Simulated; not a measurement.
# revPBE/6-31G(d) (spherical functions) run of C6H5F (fluorobenzene)

Aim: the vertical ionisation energy of C6H5F (fluorobenzene) at revPBE/6-31G* (spherical functions), from 2 runs. 

The calculation is run with an electronic-structure code.

38 further runs of the same task are left out: 38 set aside as unsound or not needed. Runs told in other sessions of the task aren't counted.

### 1 The structure to begin with

C6H5F has 12 atoms, charge 0, and is taken as a singlet. SMILES: `Fc1ccccc1`. Geometry: relaxed at PBE0-D4/def2-TZVP.

Bond lengths: F1–C2 1.340 Å, C2–C3 1.381 Å, C3–C4 1.387 Å, C4–C5 1.387 Å, C5–C6 1.387 Å, C2–C7 1.381 Å, C6–C7 1.387 Å, C3–H8 1.083 Å, C4–H9 1.084 Å, C5–H10 1.083 Å, C6–H11 1.084 Å, C7–H12 1.083 Å. Some angles: F1–C2–C3 118.9°, F1–C2–C7 118.9°, C3–C2–C7 122.3°, C2–C3–C4 118.5°, C3–C4–C5 120.5°, C4–C5–C6 119.8°, C5–C6–C7 120.5°, C2–C7–C6 118.5°, C2–C3–H8 119.6°, C4–C3–H8 121.9°.

### 2 The energy at revPBE/6-31G(d) (spherical functions)

molecule.yaml reads:

```yaml
crystal:
  periodic: [false, false, false]
  atoms:
    - {symbol: F, position_ang: [0.373400, -2.651880, -0.049000]}
    - {symbol: C, position_ang: [0.186660, -1.325620, -0.024490]}
    - {symbol: C, position_ang: [-0.745470, -0.799820, 0.848530]}
    - {symbol: C, position_ang: [-0.932320, 0.574350, 0.867240]}
    - {symbol: C, position_ang: [-0.196600, 1.396240, 0.025800]}
    - {symbol: C, position_ang: [0.733120, 0.840420, -0.841100]}
    - {symbol: C, position_ang: [0.932970, -0.531670, -0.873120]}
    - {symbol: H, position_ang: [-1.307140, -1.462390, 1.495210]}
    - {symbol: H, position_ang: [-1.659890, 1.003340, 1.546360]}
    - {symbol: H, position_ang: [-0.347620, 2.468730, 0.045610]}
    - {symbol: H, position_ang: [1.310500, 1.477900, -1.500520]}
    - {symbol: H, position_ang: [1.652380, -0.989580, -1.540520]}
basis:
  gaussian:
    orbitals: 6-31G_st_-spherical.json
hamiltonian:
  xc: {name: revPBE}
accuracy: high
output: {orbitals: {seedname: orbitals}}
```

The basis set 6-31G* is read from a file made from the Basis Set Exchange's data (not shown).

Command:

```
dft run molecule.yaml --threads 1 --pin off --max-ram 3480MiB --events-out events.jsonl --progress --plain --runs-dir runs
```

Standard output:

```text
Warning: RAYON_NUM_THREADS=1 ignored (pool sized by the plan → 1); use --threads N
Functional definition: revPBE
  name "revPBE"
  parameter kappa = 1.245
  parameter beta = 0.06672455060314922
  exchange = pbe_x(kappa = kappa, mu = beta*pi^2/3)
  correlation = pbe_c(beta = beta)
2657 factors; integrals over basis functions are off by at most 3.4e-9 eV
mean field evaluation 1: about -9009.0969 eV, gradient 5.6e1 eV
mean field evaluation 2: about -9001.4183 eV, gradient 7.8e1 eV
mean field evaluation 4: about -9017.1668 eV, gradient 6.7e0 eV
mean field evaluation 8: about -9017.2666 eV, gradient 1.7e-1 eV
mean field evaluation 16: about -9017.2666 eV, gradient 2.4e-5 eV
mean field -9017.26664056 eV, -331.3784369178 hartree, gradient 3.7e-8 eV, S^2 0.000000; 0 other end points of the search recorded, 0 dependent functions left out
reference -9017.26664341 eV, -331.3784370223 hartree; 25, 25 occupied and 83, 83 virtual orbitals, 2657 factors
Total energy: -9017.26664341 eV, -331.3784370223 hartree
```

Run time: 6.9 s. Hardware: 1 thread of Intel Xeon 6975P-C (Granite Rapids), shared host; peak memory 0.35 GiB.

### 3 The doublet cation at the same level

Edit molecule.yaml of step 2 so:

```diff
@@ -18,2 +18,6 @@
     orbitals: 6-31G_st_-spherical.json
+total_charge: 1
+magnetization:
+  spin_polarized: true
+  initial_magnetization: 1
 hamiltonian:
@@ -21,2 +25,3 @@
 accuracy: high
-output: {orbitals: {seedname: orbitals}}
+output:
+  orbitals: {seedname: orbitals}
```

The basis set 6-31G* is read from a file made from the Basis Set Exchange's data (not shown).

Command:

```
dft run molecule.yaml --threads 1 --pin off --max-ram 3480MiB --events-out events.jsonl --progress --plain --runs-dir runs
```

Standard output, cut to the lines that bear on the results:

```text
Warning: RAYON_NUM_THREADS=1 ignored (pool sized by the plan → 1); use --threads N
[... 6 set-up lines as earlier in the session ...]
2656 factors; integrals over basis functions are off by at most 3.5e-9 eV
mean field evaluation 1: about -8998.6510 eV, gradient 4.4e1 eV
mean field evaluation 2: about -8991.9641 eV, gradient 5.6e1 eV
mean field evaluation 4: about -9008.2550 eV, gradient 7.5e0 eV
mean field evaluation 8: about -9008.5100 eV, gradient 1.9e-1 eV
mean field evaluation 16: about -9008.4850 eV, gradient 3.2e-4 eV
mean field evaluation 32: about -9007.9796 eV, gradient 6.7e0 eV
mean field -9008.48499987 eV, -331.0557175747 hartree, gradient 8.4e-8 eV, S^2 0.755304; 3 other end points of the search recorded, 0 dependent functions left out
reference -9008.48500278 eV, -331.0557176818 hartree; 25, 24 occupied and 83, 84 virtual orbitals, 2656 factors
Total energy: -9008.48500278 eV, -331.0557176818 hartree
```

Run time: 13 s. Hardware: 1 thread of Intel Xeon 6975P-C (Granite Rapids), shared host; peak memory 0.43 GiB.

### 4 Summary of results

Level: revPBE/6-31G* (spherical functions).

| quantity | value |
| --- | --- |
| singlet C6H5F: total energy | -331.37844 Eh |
| singlet C6H5F: HOMO energy | -5.71 eV |
| singlet C6H5F: LUMO energy | -0.85 eV |
| singlet C6H5F: HOMO–LUMO gap | 4.86 eV |
| doublet cation: total energy | -331.05572 Eh |
| doublet cation: HOMO energy (highest over α and β) | -12.32 eV |
| doublet cation: LUMO energy (lowest over α and β) | -11.85 eV |
| doublet cation: ⟨S²⟩ | 0.755 |
| vertical ionisation energy (to the doublet cation) | 8.782 eV |

What this shows: The vertical ionisation energy comes to 8.78 eV (847 kJ/mol). The negative HOMO energy of the first species, 5.71 eV, lies 3.07 eV below that difference.
